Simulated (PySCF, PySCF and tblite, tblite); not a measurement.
# CH₁₁B₂NSi₂: a path driven as rotation about a bond, and NMR exchange, part 2 of 2

PySCF and tblite. Atoms count from 0. The steps go on from the part before.

## Step 9: Shieldings, end: PBE0/pcSseg-1

Job settings and geometry (Å):

```
{"job": {"kind": "nmr", "xc": "PBE0", "basis": "pcSseg-1", "pop": false}, "charge": 0, "multiplicity": 1}
B      1.650643     1.749288     0.395453
Si     1.812047    -0.179140     0.735117
N      0.138156    -0.522332     0.129523
Si    -0.566652    -2.121224     0.084193
B     -0.473126     0.647290    -0.275657
C     -1.917367     0.859017    -0.866797
H      2.195958     2.223885    -0.536902
H      1.479095     2.487289     1.299807
H      1.803075    -0.796152     2.078864
H      2.642656    -1.104104    -0.065284
H      0.449040    -3.038351     0.590905
H     -1.761042    -2.130785     0.935688
H     -0.919234    -2.438927    -1.303632
H      0.236218     1.651313    -0.142921
H     -2.468331    -0.074305    -0.961161
H     -2.504330     1.528887    -0.238658
H     -1.876207     1.322568    -1.852275
```

Output:

```text
coarse grid: 14392 points
cycle   1  E = -727.6296786016  dE =  2.950e-01  |g| = 4.923e-01  |ddm| = 3.569e+00
cycle   2  E = -727.5884790170  dE =  4.120e-02  |g| = 6.615e-01  |ddm| = 9.017e-01
cycle   3  E = -727.6862382881  dE = -9.776e-02  |g| = 1.144e-01  |ddm| = 5.661e-01
cycle   4  E = -727.6892208256  dE = -2.983e-03  |g| = 2.484e-02  |ddm| = 1.110e-01
cycle   5  E = -727.6893778720  dE = -1.570e-04  |g| = 5.614e-03  |ddm| = 2.673e-02
cycle   6  E = -727.6893864594  dE = -8.587e-06  |g| = 1.517e-03  |ddm| = 7.793e-03
final grid: 127560 points
cycle   7  E = -727.7188466794  dE = -2.992e-05  |g| = 7.133e-03  |ddm| = 2.574e-02
cycle   8  E = -727.7188400017  dE =  6.678e-06  |g| = 8.942e-03  |ddm| = 1.390e-02
cycle   9  E = -727.7188593963  dE = -1.939e-05  |g| = 1.193e-03  |ddm| = 7.986e-03
cycle  10  E = -727.7188597037  dE = -3.074e-07  |g| = 2.604e-04  |ddm| = 9.914e-04
cycle  11  E = -727.7188597187  dE = -1.500e-08  |g| = 5.075e-05  |ddm| = 2.557e-04
cycle  12  E = -727.7188597195  dE = -7.949e-10  |g| = 1.774e-05  |ddm| = 7.455e-05
converged SCF energy = -727.7188597195

GIAO shielding tensors (ppm)
atom      isotropic    diamagn.    paramagn.     s11        s22        s33       span
  0 B       79.513     198.575    -119.062     22.623     59.068    156.847    134.224
  1 Si     375.932     880.720    -504.788    350.392    351.987    425.418     75.026
  2 N      134.837     332.792    -197.955     24.687    138.346    241.477    216.789
  3 Si     403.684     880.896    -477.212    367.238    386.937    456.878     89.639
  4 B       55.368     198.622    -143.254     -3.957     78.609     91.452     95.409
  5 C      178.108     254.511     -76.402    168.844    173.433    192.049     23.205
  6 H       26.204      30.188      -3.984     21.119     27.390     30.104      8.984
  7 H       26.206      30.185      -3.978     21.122     27.393     30.105      8.983
  8 H       26.664      30.088      -3.424     24.008     25.198     30.786      6.778
  9 H       26.667      30.097      -3.431     24.006     25.202     30.791      6.785
 10 H       27.144      29.625      -2.480     23.776     26.389     31.268      7.492
 11 H       26.886      30.115      -3.228     23.543     25.396     31.721      8.178
 12 H       26.881      30.139      -3.258     23.536     25.428     31.677      8.141
 13 H       31.660      35.717      -4.056     29.957     30.075     34.948      4.991
 14 H       30.980      32.341      -1.361     26.583     30.563     35.794      9.211
 15 H       30.956      30.218       0.739     27.683     28.101     37.086      9.403
 16 H       30.957      30.208       0.749     27.650     28.126     37.094      9.445
```

It took 14 s on 1 thread of AMD EPYC 9R45, shared host; peak memory 0.81 GiB.

In short: HOMO -8.12 eV, LUMO -1.05 eV; dipole 1.73 D.

## Step 10: Single-point energy, saddle of leg 1: PBE0/pcSseg-1

Job settings and geometry (Å):

```
{"job": {"kind": "sp", "xc": "PBE0", "basis": "pcSseg-1", "pop": false}, "charge": 0, "multiplicity": 1}
B      1.754156     1.719222    -0.033531
Si     1.741511    -0.223306     0.189125
N      0.028756    -0.598885     0.298065
Si    -0.567917    -2.219178     0.421526
B     -0.886531     0.504370     0.412891
C     -1.562498     1.137314    -0.866024
H      1.703968     2.224790    -1.086992
H      1.761692     2.438859     0.888853
H      2.391431    -0.789472     1.395355
H      2.250552    -1.073581    -0.909025
H     -0.463461    -2.719267     1.800211
H     -1.977388    -2.205593     0.015867
H      0.238322    -3.042969    -0.478644
H     -1.151792     0.934439     1.479809
H     -1.187651     0.730254    -1.802033
H     -2.638576     0.963857    -0.837695
H     -1.434573     2.219145    -0.887758
```

Output:

```text
coarse grid: 14392 points
cycle   1  E = -727.5778504545  dE =  2.288e-01  |g| = 5.261e-01  |ddm| = 3.571e+00
cycle   2  E = -727.5129819674  dE =  6.487e-02  |g| = 7.437e-01  |ddm| = 1.329e+00
cycle   3  E = -727.6392649254  dE = -1.263e-01  |g| = 1.015e-01  |ddm| = 9.352e-01
cycle   4  E = -727.6414740081  dE = -2.209e-03  |g| = 3.033e-02  |ddm| = 1.228e-01
cycle   5  E = -727.6417002643  dE = -2.263e-04  |g| = 5.139e-03  |ddm| = 2.992e-02
cycle   6  E = -727.6417065959  dE = -6.332e-06  |g| = 7.071e-04  |ddm| = 7.009e-03
final grid: 127560 points
cycle   7  E = -727.6699194829  dE = -3.058e-05  |g| = 7.249e-03  |ddm| = 2.318e-02
cycle   8  E = -727.6699106984  dE =  8.784e-06  |g| = 9.612e-03  |ddm| = 1.770e-02
cycle   9  E = -727.6699324253  dE = -2.173e-05  |g| = 1.292e-03  |ddm| = 1.045e-02
cycle  10  E = -727.6699328000  dE = -3.747e-07  |g| = 2.312e-04  |ddm| = 1.303e-03
cycle  11  E = -727.6699328122  dE = -1.217e-08  |g| = 4.132e-05  |ddm| = 2.580e-04
cycle  12  E = -727.6699328127  dE = -5.216e-10  |g| = 9.649e-06  |ddm| = 6.690e-05
converged SCF energy = -727.6699328127
```

It took 6.8 s on 1 thread of AMD EPYC 9R45, shared host; peak memory 0.63 GiB.

This run: HOMO -6.68 eV, LUMO -2.96 eV; dipole 0.74 D.

## Step 11: The path in numbers

Job settings and geometry (Å):

```
{"job": {"smiles": "B[SiH2]N([SiH3])BC", "charge": 0, "mult": 1, "motion": "rotation", "what": "aminoborane", "atoms": [4, 2], "drives": [{"terms": [["t", [5, 4, 2, 1], 0.25], ["t", [5, 4, 2, 3], 0.25], ["t", [13, 4, 2, 1], 0.25], ["t", [13, 4, 2, 3], 0.25]], "by": 180, "n": 12}], "flip": [4, 2], "study": "path", "level": {"kind": "nmr", "xc": "PBE0", "basis": "pcSseg-1"}, "fields": [80, 400, 800], "first": 3, "seed": 434, "kind": "path"}, "charge": 0, "multiplicity": 1}
B      1.364881     1.753090    -0.450397
Si     1.461585    -0.120752     0.103661
N     -0.211526    -0.761279     0.202314
Si    -0.366762    -2.449488     0.650946
B     -1.318550     0.046978    -0.062789
C     -1.190679     1.571449    -0.469090
H      1.604523     2.046845    -1.566479
H      1.556401     2.607394     0.338781
H      2.015939    -0.439498     1.439194
H      2.136330    -1.090654    -0.788479
H      0.249164    -2.619156     1.968183
H     -1.786263    -2.791233     0.698404
H      0.322296    -3.246166    -0.366000
H     -2.403089    -0.403039     0.014443
H     -1.635020     1.776114    -1.442906
H     -1.675263     2.229172     0.252257
H     -0.130965     1.902253    -0.531955
```

Output:

```text
stationary points (kcal/mol above the start)
  n  kind          group   xTB      DFT    lowest mode
  0  minimum      Cs       0.00     0.00      16.9
  1  saddle       C1      14.85    21.93    -152.7
  2  saddle       C1      14.64    21.59    -169.7
  3  minimum      Cs      -0.04    -8.72      52.9

GFN2-xTB energies: T/K, barrier G, reaction G (kcal/mol), k forward, k back (1/s)
 150.00    12.55    -0.23   6.32e-06   2.95e-06
 200.00    12.33    -0.25      0.514      0.275
 250.00    12.10    -0.27        480        278
 298.15    11.89    -0.29   4.07e+04    2.5e+04
 350.00    11.67    -0.30   1.26e+06   8.11e+05
 400.00    11.47    -0.31   1.48e+07   9.99e+06
 500.00    11.10    -0.32   4.71e+08   3.42e+08

PBE0/pcSseg-1 + D3(BJ) energies: T/K, barrier G, reaction G (kcal/mol), k forward, k back (1/s)
 150.00    19.64    -8.90   3.81e-16   4.05e-29
 200.00    19.41    -8.93   1.09e-08   1.93e-18
 250.00    19.18    -8.95   0.000346   5.21e-12
 298.15    18.97    -8.97      0.287   7.69e-08
 350.00    18.75    -8.98       51.2   0.000126
 400.00    18.55    -8.99   2.13e+03     0.0261
 500.00    18.18    -9.00   3.96e+05       46.4
```

Barriers by level (kcal/mol; entropies in cal/(mol K)). Zero-point and thermal terms come from xTB in every row. ΔG‡ leaves symmetry out; the rate counts equivalent paths (a factor of 2) and all 2 saddles; effective ΔG‡, where given, is the barrier that would give that rate by Eyring's equation alone:

```tsv
level	ΔE‡	with zero-point	ΔH‡	ΔS‡	ΔG‡ (298 K)	ΔE of reaction	k at 298 K (1/s)	effective ΔG‡
GFN2-xTB	14.85	13.02	13.63	5.8	11.89	-0.04	4.1e+04	11.16
PBE0/pcSseg-1 + D3(BJ)	21.93	20.10	20.71	5.8	18.97	-8.72	0.29	18.19
```

Sites that the driver pairs across this motion, and where their lines would merge (no couplings; faster rotations or exchange between molecules can average them sooner):

```tsv
nucleus	sites: shielding (ppm)	proton frequency (MHz)	spread (Hz)	coalescence (K)	lines at 298 K
¹³C	C5: 142.5; C5 (end): 178.1	800	7169	not given	–
¹¹B	B0: 59.9; B0 (end): 79.5	800	5039	not given	–
¹H	H13: 26.36; H13 (end): 31.66	800	4245	not given	–
²⁹Si	Si3: 387.5; Si3 (end): 403.7	800	2582	not given	–
²⁹Si	Si1: 391.1; Si1 (end): 375.9	800	2416	not given	–
¹H	H14, H15, H16: 33.49; H14, H15, H16 (end): 30.96	800	2020	not given	–
¹H	H6, H7: 25.22; H6, H7 (end): 26.20	800	787	not given	–
¹⁵N	N2: 138.9; N2 (end): 134.8	800	329	not given	–
```

A dash: the driver gave no coalescence for this row (it judged the minor form too scarce).

Rows that set an atom against itself at the end compare its shielding in the two forms.

## Step 12: What came out

The summary covers parts 1 to 2.

| quantity | value |
| --- | --- |
| barrier (PBE0/pcSseg-1 + D3(BJ)) | ΔE‡ 21.9, ΔG‡(298 K) 19.0 kcal/mol |
| barrier (GFN2-xTB) | ΔE‡ 14.8 kcal/mol |
| rate at 298 K | 0.29 s⁻¹ |
| end of the path | -8.7 kcal/mol from the start |

What this shows: DFT puts the top 21.9 kcal/mol above the start (xTB: 14.8); the rate from the DFT barrier is 0.29 s⁻¹ at 298 K. An error of 1.4 kcal/mol changes that rate tenfold.
